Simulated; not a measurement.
# Mn: one candidate structure, part 3 of 4

Aim: relax Mn from this start, O type (P6_3/mmc, No. 194), and see where it ends.

DFT PBE, scalar-relativistic, plane waves, PAW. Earlier steps stand in the parts before.

**4. Coarse relaxation**

Input file input.yaml:

```yaml
crystal:
  lattice:
    - [2.5032184818, 0.0, 0.0]
    - [-1.2516092409, 2.1678507965, 0.0]
    - [0.0, 0.0, 8.3165774692]
  atoms:
    - { symbol: Mn, position: [0.3333333333, 0.6666666667, 0.1322921205] }
    - { symbol: Mn, position: [0.6666666667, 0.3333333333, 0.6322921205] }
    - { symbol: Mn, position: [0.3333333333, 0.6666666667, 0.3677078795] }
    - { symbol: Mn, position: [0.6666666667, 0.3333333333, 0.8677078795] }
basis:
  ecutwfc: 420
kpoints:
  mp_grid: { grid: [9, 9, 2] }
hamiltonian:
  xc: pbe
scf:
  occupations: { method: gaussian, width: 0.1 }
  lower_state_search: "off"
output:
  forces: true
  stress: true
  eigenvalues: true
relax:
  adjacent_minimum: "off"
  f_tol: 0.04
  max_steps: 70
  cell: { stress_tol: 0.4 }
```

What it wrote:

```text
Warning: RAYON_NUM_THREADS=1 ignored (pool sized by the plan → 1); use --threads N
Engine: dft, x86_64-unknown-linux-gnu
Pseudopotentials: kind: paw
Pseudopotential: Mn, paw, valence charge 15, recommended cutoff 420 eV (normal), Mn.paw
Functional definition: PBE
  parameter kappa = 0.804
  parameter beta = 0.06672455060314922
  exchange = pbe_x(kappa = kappa, mu = beta*pi^2/3)
  correlation = pbe_c(beta = beta)
Crystal: 4 atoms, lattice volume = 45.131 Å³
Basis set: ecut = 420 eV, 885 PW (Γ), exchange–correlation on 36×36×120 points (8 copies of the dense FFT grid, shifted against one another)
Bands: 36, of which v1, the nominal top of the filled ones, is band 30 counted from 1 (29 counted from 0)
Symmetry: 24 space group operations
Space group: P63/mmc (ITA 194), of the structure as read, at distance tolerance 3.6e-5 Å
k-points: 24 of 162
Non-local potential: Mn, projectors of the file, l = 0: 3, l = 1: 2, l = 2: 3, l = 3: 1
PAW form: soft (Blöchl's): semilocal exchange-correlation on the pseudo side does not see the compensation charge
PAW one-centre angular grid: Mn, 590 points (default); XC on 64 Gauss nodes
Initial density: superposition of atomic densities (neutral atoms: chi_scale 0, normalization atom), corrected by the library's trained network
Initial wavefunctions: pseudopotential atomic-orbital guess
Functional: x = pbe(κ = 0.804, μ = 0.2195149727645171), c = pbe(β = 0.06672455060314922)
SCF iter   1: F=—  HF=-15593.820275 eV  |F-HF|=—  |Δ(HF+E_count)|=         —  Δρ=1.86e-2  dr2=9.83e-2  ethr=1.77e-3  ⟨swp⟩=5.1  Hψ=5801  notcnv=0  defer=1
automatic band count: the SCF goes on with 42 bands, as 36 were too few: the levels above may hold too much charge
preconditioner: auto → none  [metal: Δε(μ)=0.042 eV  Ē_g=5.897 eV  σ=0.100 eV  W_gap=0.23  n_scr=6 (ndim 8)  ℏωp=29.2 eV  f_vac=0.000  D(μ)=5.68/eV (n_scr^D=78)  sad-step TF]
SCF iter   2: F=—  HF=-15593.797220 eV  |F-HF|=—  |Δ(HF+E_count)|=   2.31e-2  Δρ=8.68e-3  dr2=4.00e-2  ethr=1.64e-4  ⟨swp⟩=1.1  Hψ=1204  notcnv=0  defer=21
SCF iter   3: F=—  HF=-15593.790209 eV  |F-HF|=—  |Δ(HF+E_count)|=   7.01e-3  Δρ=3.46e-3  dr2=1.57e-2  ethr=6.67e-5  ⟨swp⟩=2.1  Hψ=1491  notcnv=0  defer=21
SCF iter   4: F=—  HF=-15593.785721 eV  |F-HF|=—  |Δ(HF+E_count)|=   4.49e-3  Δρ=6.56e-4  dr2=1.50e-4  ethr=2.62e-5  ⟨swp⟩=2.0  Hψ=1336  notcnv=0  defer=28
SCF iter   5: F=—  HF=-15593.785710 eV  |F-HF|=—  |Δ(HF+E_count)|=   1.06e-5  Δρ=1.89e-4  dr2=1.01e-5  ethr=2.50e-7  ⟨swp⟩=2.0  Hψ=1621  notcnv=0  defer=33
SCF iter   6: F=—  HF=-15593.785723 eV  |F-HF|=—  |Δ(HF+E_count)|=   1.34e-5  Δρ=2.74e-5  dr2=1.09e-7  ethr=1.68e-8  ⟨swp⟩=2.0  Hψ=1381  notcnv=0  defer=33
SCF iter   7: F=-15593.785723 eV  HF=-15593.785723 eV  |F-HF|=2.09e-10  |Δ(HF+E_count)|=   7.90e-8  Δρ=4.68e-6  dr2=2.78e-9  ethr=1.67e-10  ⟨swp⟩=8.6  Hψ=4215  notcnv=0
SCF 1 converged in 7 iterations: F = -15593.785723 eV  dr2 = 2.78e-9
relax step   1: F+E_penalty+E_count = -15593.78572343 eV  Δ(F+E_penalty+E_count) = +0.000e0 eV  max|allowed force component| = 2.450e-1 eV/Å  Δτ_max = 0.0000 Å  P = +0.468 GPa  Ω = 45.131 Å³  (7 SCF iters, dr2 threshold 1.00e-7 eV, accepted)
Crystal: 4 atoms, lattice volume = 45.268 Å³
Bands: 42, of which v1, the nominal top of the filled ones, is band 30 counted from 1 (29 counted from 0)
Initial density: handed on by an earlier stage of this run
Initial wavefunctions: those handed on with the density
iter 1 solved again at ethr=2.24e-6 eV; its pass at ethr=3.10e-3 eV (dr2=1.34e-3 eV) is discarded
SCF iter   1: F=—  HF=-15593.791454 eV  |F-HF|=—  |Δ(HF+E_count)|=         —  Δρ=1.73e-3  dr2=1.44e-3  ethr=2.24e-6  ⟨swp⟩=2.0  Hψ=4144  notcnv=0
preconditioner: auto → none  [metal: Δε(μ)=0.042 eV  Ē_g=5.895 eV  σ=0.100 eV  W_gap=0.23  n_scr=6 (ndim 8)  ℏωp=29.2 eV  f_vac=0.000  D(μ)=4.13/eV (n_scr^D=52)]
SCF iter   2: F=—  HF=-15593.791139 eV  |F-HF|=—  |Δ(HF+E_count)|=   3.14e-4  Δρ=5.34e-4  dr2=1.77e-4  ethr=2.24e-6  ⟨swp⟩=2.0  Hψ=1340  notcnv=0
SCF iter   3: F=—  HF=-15593.791093 eV  |F-HF|=—  |Δ(HF+E_count)|=   4.65e-5  Δρ=2.57e-4  dr2=1.61e-5  ethr=2.96e-7  ⟨swp⟩=2.0  Hψ=1340  notcnv=0
SCF iter   4: F=—  HF=-15593.791092 eV  |F-HF|=—  |Δ(HF+E_count)|=   1.39e-6  Δρ=9.94e-5  dr2=1.66e-6  ethr=2.68e-8  ⟨swp⟩=2.6  Hψ=1625  notcnv=0
iter 5 did not close the SCF: its close was put off for the readings that it lacked (scf_convergence_deferred on its scf_iter line)
SCF iter   5: F=-15593.791092 eV  HF=-15593.791092 eV  |F-HF|=2.50e-8  |Δ(HF+E_count)|=   3.12e-7  Δρ=1.71e-5  dr2=3.14e-8  ethr=2.76e-9  ⟨swp⟩=2.7  Hψ=1751  notcnv=0
SCF iter   6: F=-15593.791092 eV  HF=-15593.791092 eV  |F-HF|=3.42e-10  |Δ(HF+E_count)|=   3.11e-8  Δρ=2.13e-6  dr2=4.74e-10  ethr=5.24e-11  ⟨swp⟩=2.0  Hψ=3157  notcnv=0
SCF 2 converged in 6 iterations: F = -15593.791092 eV  dr2 = 4.74e-10
relax step   2: F+E_penalty+E_count = -15593.79109200 eV  Δ(F+E_penalty+E_count) = -5.369e-3 eV  max|allowed force component| = 1.698e-1 eV/Å  Δτ_max = 0.0028 Å  P = +0.074 GPa  Ω = 45.268 Å³  energy of the carried Pulay correction = -4.139e-5 eV  (6 SCF iters, dr2 threshold 4.00e-7 eV, accepted)
Crystal: 4 atoms, lattice volume = 45.383 Å³
iter 1 solved again at ethr=1.04e-5 eV; its pass at ethr=3.10e-3 eV (dr2=6.25e-3 eV) is discarded
SCF iter   1: F=—  HF=-15593.795341 eV  |F-HF|=—  |Δ(HF+E_count)|=         —  Δρ=3.17e-3  dr2=6.28e-3  ethr=1.04e-5  ⟨swp⟩=1.8  Hψ=3556  notcnv=0
preconditioner: auto → none  [metal: Δε(μ)=0.005 eV  Ē_g=5.913 eV  σ=0.100 eV  W_gap=0.03  n_scr=6 (ndim 8)  ℏωp=29.2 eV  f_vac=0.000  D(μ)=3.68/eV (n_scr^D=52)]
SCF iter   2: F=—  HF=-15593.793982 eV  |F-HF|=—  |Δ(HF+E_count)|=   1.36e-3  Δρ=1.15e-3  dr2=9.19e-4  ethr=1.04e-5  ⟨swp⟩=2.0  Hψ=1393  notcnv=0
SCF iter   3: F=—  HF=-15593.793735 eV  |F-HF|=—  |Δ(HF+E_count)|=   2.47e-4  Δρ=5.38e-4  dr2=4.68e-5  ethr=1.53e-6  ⟨swp⟩=2.0  Hψ=1340  notcnv=0
SCF iter   4: F=—  HF=-15593.793739 eV  |F-HF|=—  |Δ(HF+E_count)|=   3.80e-6  Δρ=1.73e-4  dr2=3.21e-6  ethr=7.80e-8  ⟨swp⟩=2.6  Hψ=1717  notcnv=0
iter 5 did not close the SCF: its close was put off for the readings that it lacked (scf_convergence_deferred on its scf_iter line)
SCF iter   5: F=-15593.793742 eV  HF=-15593.793742 eV  |F-HF|=3.26e-8  |Δ(HF+E_count)|=   2.77e-6  Δρ=2.24e-5  dr2=4.86e-8  ethr=5.35e-9  ⟨swp⟩=2.6  Hψ=1722  notcnv=0
SCF iter   6: F=-15593.793742 eV  HF=-15593.793742 eV  |F-HF|=1.40e-10  |Δ(HF+E_count)|=   5.42e-8  Δρ=2.93e-6  dr2=9.58e-10  ethr=8.10e-11  ⟨swp⟩=2.1  Hψ=3389  notcnv=0
SCF 3 converged in 6 iterations: F = -15593.793742 eV  dr2 = 9.58e-10
relax step   3: F+E_penalty+E_count = -15593.79374200 eV  Δ(F+E_penalty+E_count) = -2.650e-3 eV  max|allowed force component| = 4.823e-2 eV/Å  Δτ_max = 0.0075 Å  P = +0.256 GPa  Ω = 45.383 Å³  energy of the carried Pulay correction = -7.576e-5 eV  (6 SCF iters, dr2 threshold 4.00e-7 eV, accepted)
Crystal: 4 atoms, lattice volume = 45.428 Å³
iter 1 solved again at ethr=3.30e-7 eV; its pass at ethr=3.10e-3 eV (dr2=1.98e-4 eV) is discarded
SCF iter   1: F=—  HF=-15593.793933 eV  |F-HF|=—  |Δ(HF+E_count)|=         —  Δρ=5.11e-4  dr2=2.08e-4  ethr=3.30e-7  ⟨swp⟩=2.0  Hψ=3917  notcnv=0
preconditioner: auto → none  [metal: Δε(μ)=0.017 eV  Ē_g=5.901 eV  σ=0.100 eV  W_gap=0.10  n_scr=6 (ndim 8)  ℏωp=29.2 eV  f_vac=0.000  D(μ)=3.82/eV (n_scr^D=52)]
SCF iter   2: F=—  HF=-15593.793897 eV  |F-HF|=—  |Δ(HF+E_count)|=   3.65e-5  Δρ=2.17e-4  dr2=3.76e-5  ethr=3.30e-7  ⟨swp⟩=2.0  Hψ=1342  notcnv=0
SCF iter   3: F=—  HF=-15593.793887 eV  |F-HF|=—  |Δ(HF+E_count)|=   1.02e-5  Δρ=1.00e-4  dr2=1.30e-6  ethr=6.27e-8  ⟨swp⟩=2.0  Hψ=1340  notcnv=0
iter 4 did not close the SCF: its close was put off for the readings that it lacked (scf_convergence_deferred on its scf_iter line)
SCF iter   4: F=-15593.793888 eV  HF=-15593.793888 eV  |F-HF|=7.94e-8  |Δ(HF+E_count)|=   8.04e-7  Δρ=2.53e-5  dr2=7.50e-8  ethr=2.16e-9  ⟨swp⟩=2.0  Hψ=1665  notcnv=0
iter 5 did not close the SCF: its close was put off for the readings that it lacked (scf_convergence_deferred on its scf_iter line)
SCF iter   5: F=-15593.793888 eV  HF=-15593.793888 eV  |F-HF|=4.17e-9  |Δ(HF+E_count)|=   9.41e-8  Δρ=3.41e-6  dr2=3.08e-9  ethr=1.25e-10  ⟨swp⟩=2.0  Hψ=1743  notcnv=0
SCF iter   6: F=-15593.793888 eV  HF=-15593.793888 eV  |F-HF|=2.55e-11  |Δ(HF+E_count)|=   1.06e-9  Δρ=6.05e-7  dr2=5.59e-11  ethr=5.13e-12  ⟨swp⟩=1.9  Hψ=2896  notcnv=0
SCF 4 converged in 6 iterations: F = -15593.793888 eV  dr2 = 5.59e-11
relax step   4: F+E_penalty+E_count = -15593.79388760 eV  Δ(F+E_penalty+E_count) = -1.456e-4 eV  max|allowed force component| = 5.446e-3 eV/Å  Δτ_max = 0.0014 Å  P = -0.140 GPa  Ω = 45.428 Å³  energy of the carried Pulay correction = -8.915e-5 eV  (6 SCF iters, dr2 threshold 4.00e-7 eV, accepted)
Initial wavefunctions: pseudopotential atomic-orbital guess (no wavefunctions were taken with the density)
iter 1 solved again at ethr=3.46e-8 eV; its pass at ethr=3.10e-3 eV (dr2=2.08e-5 eV) is discarded
SCF iter   1: F=—  HF=-15593.793950 eV  |F-HF|=—  |Δ(HF+E_count)|=         —  Δρ=1.10e-5  dr2=5.86e-9  ethr=3.46e-8  ⟨swp⟩=3.0  Hψ=6068  notcnv=0
preconditioner: auto → none  [metal: Δε(μ)=0.016 eV  Ē_g=5.901 eV  σ=0.100 eV  W_gap=0.09  n_scr=6 (ndim 8)  ℏωp=29.2 eV  f_vac=0.000  D(μ)=3.81/eV (n_scr^D=52)]
SCF iter   2: F=—  HF=-15593.793959 eV  |F-HF|=—  |Δ(HF+E_count)|=   9.91e-6  Δρ=5.45e-6  dr2=1.54e-9  ethr=9.77e-12  ⟨swp⟩=2.4  Hψ=1835  notcnv=0
iter 3 did not close the SCF: its close was put off for the readings that it lacked (scf_convergence_deferred on its scf_iter line)
SCF iter   3: F=-15593.793959 eV  HF=-15593.793959 eV  |F-HF|=2.55e-11  |Δ(HF+E_count)|=   2.50e-9  Δρ=7.28e-7  dr2=4.90e-11  ethr=2.57e-12  ⟨swp⟩=2.9  Hψ=1810  notcnv=0
iter 4 did not close the SCF: its close was put off for the readings that it lacked (scf_convergence_deferred on its scf_iter line)
SCF iter   4: F=-15593.793959 eV  HF=-15593.793959 eV  |F-HF|=0.00e0  |Δ(HF+E_count)|=  3.64e-11  Δρ=1.78e-7  dr2=5.11e-12  ethr=1.00e-12  ⟨swp⟩=1.0  Hψ=1008  notcnv=0
iter 5 did not close the SCF: its close was put off for the readings that it lacked (scf_convergence_deferred on its scf_iter line)
SCF iter   5: F=-15593.793959 eV  HF=-15593.793959 eV  |F-HF|=7.28e-12  |Δ(HF+E_count)|=  7.28e-12  Δρ=6.21e-8  dr2=3.16e-12  ethr=1.00e-12  ⟨swp⟩=1.0  Hψ=1008  notcnv=0
iter 6 did not close the SCF: its close was put off for the readings that it lacked (scf_convergence_deferred on its scf_iter line)
SCF iter   6: F=-15593.793959 eV  HF=-15593.793959 eV  |F-HF|=0.00e0  |Δ(HF+E_count)|=  3.64e-12  Δρ=1.05e-8  dr2=3.76e-14  ethr=1.00e-12  ⟨swp⟩=1.0  Hψ=1008  notcnv=0
SCF iter   7: F=-15593.793959 eV  HF=-15593.793959 eV  |F-HF|=1.82e-12  |Δ(HF+E_count)|=    0.00e0  Δρ=2.53e-9  dr2=8.19e-16  ethr=1.00e-12  ⟨swp⟩=1.0  Hψ=2128  notcnv=0
SCF 5 converged in 7 iterations: F = -15593.793959 eV  dr2 = 8.19e-16
relax step   5: F+E_penalty+E_count = -15593.79395945 eV  Δ(F+E_penalty+E_count) = -7.185e-5 eV  max|allowed force component| = 5.461e-3 eV/Å  Δτ_max = 0.0000 Å  P = -0.139 GPa  Ω = 45.428 Å³  stress off target by 2.07e-1 GPa  SCF on the basis re-selected at this cell (its energy is not comparable with the rows above)  (7 SCF iters)
basis re-selected at this cell: Δ(F+E_penalty+E_count) = -7.185e-5 eV, ΔP = +0.000 GPa vs the last step (what re-selecting the basis moved, of the pressure what is left beyond the Pulay correction that the steps carried, after the strain that the cell walked since its last selection, with what the two solves' SCF thresholds leave and, on support functions, any second-order correction that the steps lacked; it is no measure of the basis error at this ecutwfc). This SCF's stress stands 2.07e-1 GPa from its target on what of the cell is left free (relax.cell.stress_tol is 4.00e-1 GPa) and its largest allowed force component is 5.46e-3 eV/Å (relax.f_tol is 4.00e-2 eV/Å): within both
SCF converged after 7 iterations
Free energy (F): -15593.793959 eV
Harris-Foulkes:  -15593.793959 eV  (|F-HF|=1.82e-12)
Internal energy: -15593.774906 eV  (E = F + TS)
E sigma→0 (E₀):  -15593.784433 eV
Entropy (-TS):   -0.019053 eV (-4.763 meV/atom)
Fermi energy:    19.181184 eV
--- Per-component energies (eV) ---
  E_band       = -699.311927
  E_kinetic    = 1239.686882
  E_local      = -6735.558230  (includes V_loc(G=0)·N_el)
  E_nonlocal   = 955.054911
  E_hartree    = 2809.474802
  E_xc         = -461.598108
  E_vxc        = -591.463606  (∫ρ·V_xc dr)
  E_paw        = -5193.504953  (= ΣΔE_a)
  E_vpaw       = -1185.981451  (= ΣTr[D̂ρ^β])
  E_aug_tail   = -0.000038  (compensation charges beyond the density's cutoff)
  E_ewald      = -8207.330172
  E_smearing   = -0.019053  (= −TS)
  E_closure    = -0.000000  (closes the sum)
  Σ components = -15593.793959   (vs F -15593.793959, Δ=0.00e0)
--- Forces (eV/Å), atoms counted from 1 ---
  atom   1  Mn    -0.00000000     0.00000000     0.00546053
  atom   2  Mn    -0.00000000    -0.00000000     0.00546053
  atom   3  Mn    -0.00000000     0.00000000    -0.00546053
  atom   4  Mn    -0.00000000    -0.00000000    -0.00546053
  max |Σ_I F_I| component: 2.78e-17 eV/Å
--- Stress (GPa, compression-positive) ---
       -0.105650      -0.000000       0.000000
       -0.000000      -0.105650      -0.000000
        0.000000      -0.000000      -0.206691
  P = ⅓ Tr σ = -0.1393 GPa (-1.393 kbar)
--- Band table (eV; the first three rows and the last of 24) ---
  k-point 0: bands = ["-60.1967", "-60.1634", "-59.8575", "-59.8227", "-29.8254", "-29.6221", "-28.5261", "-28.5261", "-28.5041", "-28.5041", "-28.3333", "-28.3333", "-28.3107", "-28.3107", "-28.2642", "-28.0410", "11.0365", "12.8625", "13.3698", "15.9327", "15.9952", "16.6373", "17.9696", "17.9696", "18.0192", "18.0192", "18.5381", "18.5381", "18.5911", "18.6871", "18.6871", "18.8240", "18.8240", "18.8766", "18.8766", "19.6092", "20.6715", "20.6715", "21.2111", "21.2111", "27.8455", "32.7578"]
  k-point 1: bands = ["-60.1809", "-60.1809", "-59.8393", "-59.8393", "-29.7309", "-29.7309", "-28.5157", "-28.5157", "-28.5157", "-28.5157", "-28.3214", "-28.3214", "-28.3214", "-28.3214", "-28.1455", "-28.1455", "11.6201", "11.6201", "14.6794", "14.6794", "16.8059", "16.8059", "18.0628", "18.0628", "18.0628", "18.0628", "18.4336", "18.4336", "18.4336", "18.4336", "18.8225", "18.8225", "18.9487", "18.9487", "18.9487", "18.9487", "20.9526", "20.9526", "20.9526", "20.9526", "29.7662", "29.7662"]
  k-point 2: bands = ["-60.1852", "-60.1538", "-59.8470", "-59.8140", "-29.8094", "-29.6176", "-28.5887", "-28.5675", "-28.5420", "-28.5174", "-28.3910", "-28.3741", "-28.3481", "-28.3228", "-28.2451", "-28.0401", "11.4836", "13.2274", "13.7211", "16.0172", "16.2920", "16.4511", "17.4313", "17.8570", "17.9181", "18.1249", "18.2222", "18.4674", "18.5141", "18.5872", "18.5917", "18.8008", "18.9151", "18.9267", "19.0546", "20.5177", "20.5973", "21.2177", "21.2883", "21.3227", "27.8249", "33.2248"]
  k-point 23: bands = ["-60.0784", "-60.0784", "-59.7469", "-59.7469", "-29.6241", "-29.6241", "-28.8896", "-28.8896", "-28.8880", "-28.8880", "-28.6552", "-28.6552", "-28.6541", "-28.6541", "-28.0846", "-28.0846", "15.6404", "15.6404", "15.7231", "15.7231", "16.3119", "16.3119", "16.6485", "16.6485", "17.0128", "17.0128", "18.6369", "18.6369", "18.8137", "18.8137", "19.9505", "19.9505", "20.0868", "20.0868", "21.3780", "21.3780", "25.9071", "25.9071", "26.1862", "26.1862", "27.7530", "27.7530"]
--- Relaxed structure (4 steps of the walk, 4 accepted, 1 SCFs on fresh bases) ---
  F+E_penalty+E_count = -15593.79395945 eV   max|allowed force component| = 5.461e-3 eV/Å   (the final SCF, on the basis selected at the relaxed cell)
  cell:  # Å, volume = 45.4278 Å³
    - [2.5143734325160305, 1.4443652741161e-33, -1.5346381037483563e-33]
    - [-1.2571867162580153, 2.1775112671595602, 8.527383599803667e-20]
    - [-3.898937637238306e-33, 3.271380411995164e-19, 8.297196361347929]
  atoms:
    - { symbol: Mn, position: [0.33333333333333326, 0.6666666666666665, 0.1333699350533771] }
    - { symbol: Mn, position: [0.6666666666666666, 0.33333333333333326, 0.6333699350533771] }
    - { symbol: Mn, position: [0.33333333333333326, 0.6666666666666665, 0.36663006494662287] }
    - { symbol: Mn, position: [0.6666666666666666, 0.33333333333333326, 0.8666300649466228] }
```

Wall time 9.4 s (1 thread of an x86-64 CPU, shared host); peak memory 0.4 GiB.

Relaxation path:

| step | E - E(step 1) (eV/cell) | largest force component (eV/Å) | pressure (GPa) | volume (Å³) |
| --- | --- | --- | --- | --- |
| 1 | 0.0000 | 0.2450 | 0.47 | 45.13 |
| 2 | -0.0054 | 0.1698 | 0.07 | 45.27 |
| 3 | -0.0080 | 0.0482 | 0.26 | 45.38 |
| 4 | -0.0082 | 0.0054 | -0.14 | 45.43 |
| 5 | -0.0082 | 0.0055 | -0.14 | 45.43 |

Step 1 is the start. Step 5 repeats the geometry before it on a plane-wave basis chosen anew for that cell, so its energy need not be comparable with the rows above.

|  | before | after | change |
| --- | --- | --- | --- |
| a (Å) | 2.503 | 2.514 | +0.4 % |
| b (Å) | 2.503 | 2.514 | +0.4 % |
| c (Å) | 8.317 | 8.297 | -0.2 % |
| volume (Å³/atom) | 11.28 | 11.36 | +0.7 % |
| shortest distance (Å) | 1.958 | 1.935 | -1.1 % |
| space group (0.01 Å) | P6_3/mmc | P6_3/mmc | same |

The run keeps the 24 symmetry operations of the start, so it could not have lowered the symmetry.

(Part 3 of 4 ends here.)
